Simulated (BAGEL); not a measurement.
# [C2CuO2]+ ([Cu(CO)2]+) at RI-MP2/cc-pVDZ (density fitting with qzvpp-jkfit)

Aim: the energy change on altering one bond length of [C2CuO2]+ ([Cu(CO)2]+) at RI-MP2/cc-pVDZ (density fitting with qzvpp-jkfit), from 2 runs. 

The results are computed with BAGEL 1.2.2.

12 further runs of the same task are left out: 10 that didn't finish, 2 set aside as unsound or not needed.

### Step 1. The structure to begin with

The species is [C2CuO2]+ (5 atoms), meant as a singlet with charge +1. As SMILES, `[O+]#[C-]->[Cu+]<-[C-]#[O+]`. The shape comes from GFN2-xTB, which is rough for such elements, and wasn't checked as a minimum.

Bond lengths: Cu1–C2 1.931 Å, C2–O3 1.111 Å, Cu1–C4 1.929 Å, C4–O5 1.112 Å. Angles: Cu1–C2–O3 179.5°, C2–Cu1–C4 179.3°, Cu1–C4–O5 179.7°.

### Step 2. A single-point energy at RI-MP2/cc-pVDZ (density fitting with qzvpp-jkfit)

File input.json:

```json
{ "bagel": [

{
  "title": "molecule",
  "basis": "cc-pvdz.json",
  "df_basis": "qzvpp-jkfit",
  "angstrom": "true",
  "geometry": [
    { "atom": "Cu", "xyz": [    0.003420,    0.013350,   -0.001180 ] },
    { "atom": "C", "xyz": [    0.005270,    0.010890,    1.930270 ] },
    { "atom": "O", "xyz": [   -0.002280,    0.010930,    3.041690 ] },
    { "atom": "C", "xyz": [   -0.000620,   -0.008360,   -1.929680 ] },
    { "atom": "O", "xyz": [   -0.005800,   -0.026810,   -3.041090 ] }
  ]
},
{ "title": "hf", "charge": 1 },
{ "title": "mp2", "charge": 1, "ncore": 9 }

]}
```

The basis set cc-pVDZ is read from a file made from the Basis Set Exchange's data (not shown).

On the command line:

```bash
$ BAGEL_NUM_THREADS=1 BAGEL input.json > input.out
```

Standard output:

```text
* using 1 threads per process

  ===============================================================
  ===============================================================

  *** Geometry ***

  { "atom" : "Cu", "xyz" : [      0.006463,      0.025228,     -0.002230 ] },
  { "atom" : "C", "xyz" : [      0.009959,      0.020579,      3.647682 ] },
  { "atom" : "O", "xyz" : [     -0.004309,      0.020655,      5.747961 ] },
  { "atom" : "C", "xyz" : [     -0.001172,     -0.015798,     -3.646567 ] },
  { "atom" : "O", "xyz" : [     -0.010960,     -0.050664,     -5.746827 ] },

  Number of auxiliary basis functions:      568

  Since a DF basis is specified, we compute 2- and 3-index integrals:
    o Being stored without compression. Storage requirement is 0.045 GB

  Number of basis functions:       99
  Number of electrons      :       57

    * METHOD: MOLECULE                             0.44

  *** RHF ***

  === Nuclear Repulsion ===
   242.5689493781

      * DIIS with orbital gradients will be used.

  === RHF iteration (cc-pvdz.json) ===
      0      -1863.45623201          0.04077330           0.14
      1      -1861.25129257          0.10316976           0.13
      2      -1864.21758395          0.00873638           0.13
      3      -1864.26559774          0.00322572           0.13
      4      -1864.27180586          0.00050574           0.13
      5      -1864.27207539          0.00013095           0.13
      6      -1864.27209363          0.00002545           0.13
      7      -1864.27209462          0.00000866           0.13
      8      -1864.27209478          0.00000291           0.13
      9      -1864.27209480          0.00000170           0.13
     10      -1864.27209480          0.00000073           0.13
     11      -1864.27209480          0.00000029           0.13
     12      -1864.27209480          0.00000020           0.13
     13      -1864.27209480          0.00000008           0.13
     14      -1864.27209480          0.00000004           0.13
     15      -1864.27209480          0.00000001           0.14
    * SCF iteration converged.

    * Permanent dipole moment:
           (   -0.004509,    -0.009653,    -0.000835) a.u.

    * METHOD: HF                                   2.48

  *** RHF ***

  === Nuclear Repulsion ===
   242.5689493781

      * DIIS with orbital gradients will be used.

  === RHF iteration (cc-pvdz.json) ===
      0      -1864.27209480          0.00000001           0.13
    * SCF iteration converged.

    * Permanent dipole moment:
           (   -0.004509,    -0.009653,    -0.000834) a.u.

  === DF-MP2 calculation ===

    * freezing 9 orbitals
    * 3-index integral transformation done
    * assembly done

      MP2 correlation energy:   -1.2839696188      0.12

      MP2 total energy:       -1865.5560644202

    * METHOD: MP2                                  0.41

  ===============================================================
```

It took 3.6 s on 1 thread of Arm Neoverse V1, shared host; peak memory 0.17 GiB.

### Step 3. The distorted shape

File input.json:

```json
{ "bagel" : [

{
  "title" : "molecule",
  "basis" : "cc-pvdz.json",
  "df_basis" : "qzvpp-jkfit",
  "angstrom" : true,
  "geometry" : [
    { "atom" : "Cu", "xyz" : [       0.008268,       0.039402,       2.313042 ] },
    { "atom" : "C", "xyz" : [       0.010118,       0.036942,       4.244492 ] },
    { "atom" : "O", "xyz" : [       0.002568,       0.036982,       5.355912 ] },
    { "atom" : "C", "xyz" : [      -0.000620,      -0.008360,      -1.929680 ] },
    { "atom" : "O", "xyz" : [      -0.005800,      -0.026810,      -3.041090 ] }
  ]
},

{ "title" : "hf", "charge" : 1 },

{ "title" : "mp2", "charge" : 1, "ncore" : 9 }

]}
```

The basis set cc-pVDZ is read from a file made from the Basis Set Exchange's data (not shown).

On the command line:

```bash
$ BAGEL_NUM_THREADS=1 BAGEL input.json > input.out
```

Standard output:

```text
* using 1 threads per process

  ===============================================================
  ===============================================================

  *** Geometry ***

  { "atom" : "Cu", "xyz" : [      0.015624,      0.074459,      4.371016 ] },
  { "atom" : "C", "xyz" : [      0.019120,      0.069810,      8.020927 ] },
  { "atom" : "O", "xyz" : [      0.004853,      0.069886,     10.121207 ] },
  { "atom" : "C", "xyz" : [     -0.001172,     -0.015798,     -3.646567 ] },
  { "atom" : "O", "xyz" : [     -0.010960,     -0.050664,     -5.746827 ] },

  Number of auxiliary basis functions:      568

  Since a DF basis is specified, we compute 2- and 3-index integrals:
    o Being stored without compression. Storage requirement is 0.045 GB

  Number of basis functions:       99
  Number of electrons      :       57

    * METHOD: MOLECULE                             0.43

  *** RHF ***

  === Nuclear Repulsion ===
   192.4432073653

      * DIIS with orbital gradients will be used.

  === RHF iteration (cc-pvdz.json) ===
      0      -1863.42420659          0.04040676           0.14
      1      -1861.46375474          0.09733665           0.14
      2      -1864.20205378          0.00791402           0.14
      3      -1864.24293546          0.00323781           0.14
      4      -1864.25040578          0.00061985           0.13
      5      -1864.25084817          0.00018043           0.14
      6      -1864.25088378          0.00009708           0.14
      7      -1864.25089500          0.00003523           0.13
      8      -1864.25089814          0.00001666           0.13
      9      -1864.25089891          0.00000961           0.14
     10      -1864.25089909          0.00000528           0.13
     11      -1864.25089914          0.00000186           0.14
     12      -1864.25089915          0.00000106           0.14
     13      -1864.25089915          0.00000043           0.14
     14      -1864.25089915          0.00000020           0.14
     15      -1864.25089915          0.00000011           0.14
     16      -1864.25089915          0.00000008           0.14
     17      -1864.25089915          0.00000004           0.13
     18      -1864.25089915          0.00000002           0.14
     19      -1864.25089915          0.00000002           0.14
     20      -1864.25089915          0.00000001           0.14
    * SCF iteration converged.

    * Permanent dipole moment:
           (   -0.007248,    -0.026018,    -1.433839) a.u.

    * METHOD: HF                                   3.24

  *** RHF ***

  === Nuclear Repulsion ===
   192.4432073653

      * DIIS with orbital gradients will be used.

  === RHF iteration (cc-pvdz.json) ===
      0      -1864.25089915          0.00000001           0.14
    * SCF iteration converged.

    * Permanent dipole moment:
           (   -0.007248,    -0.026018,    -1.433838) a.u.

  === DF-MP2 calculation ===

    * freezing 9 orbitals
    * 3-index integral transformation done
    * assembly done

      MP2 correlation energy:   -1.2393702167      0.13

      MP2 total energy:       -1865.4902693655

    * METHOD: MP2                                  0.42

  ===============================================================
```

Run time: 4.2 s. Hardware: 1 thread of Arm Neoverse V1, shared host; peak memory 0.17 GiB.

### Step 4. Summary of results

Level: RI-MP2/cc-pVDZ (density fitting with qzvpp-jkfit), 9 core orbitals frozen.

| quantity | value |
| --- | --- |
| first shape: total energy | -1865.55606 Eh |
| first shape: correlation energy (9 core orbitals frozen) | -1284.0 mEh |
| distorted shape: total energy | -1865.49027 Eh |
| distorted shape: correlation energy (9 core orbitals frozen) | -1239.4 mEh |
| energy change with the Cu1–C4 bond stretched from 1.929 to 4.243 Å | 1.790 eV |

What this shows: With the Cu1–C4 bond stretched from 1.929 to 4.243 Å the energy rises by 1.79 eV (41 kcal/mol). The first shape isn't relaxed at this level, so the change isn't measured from a minimum.
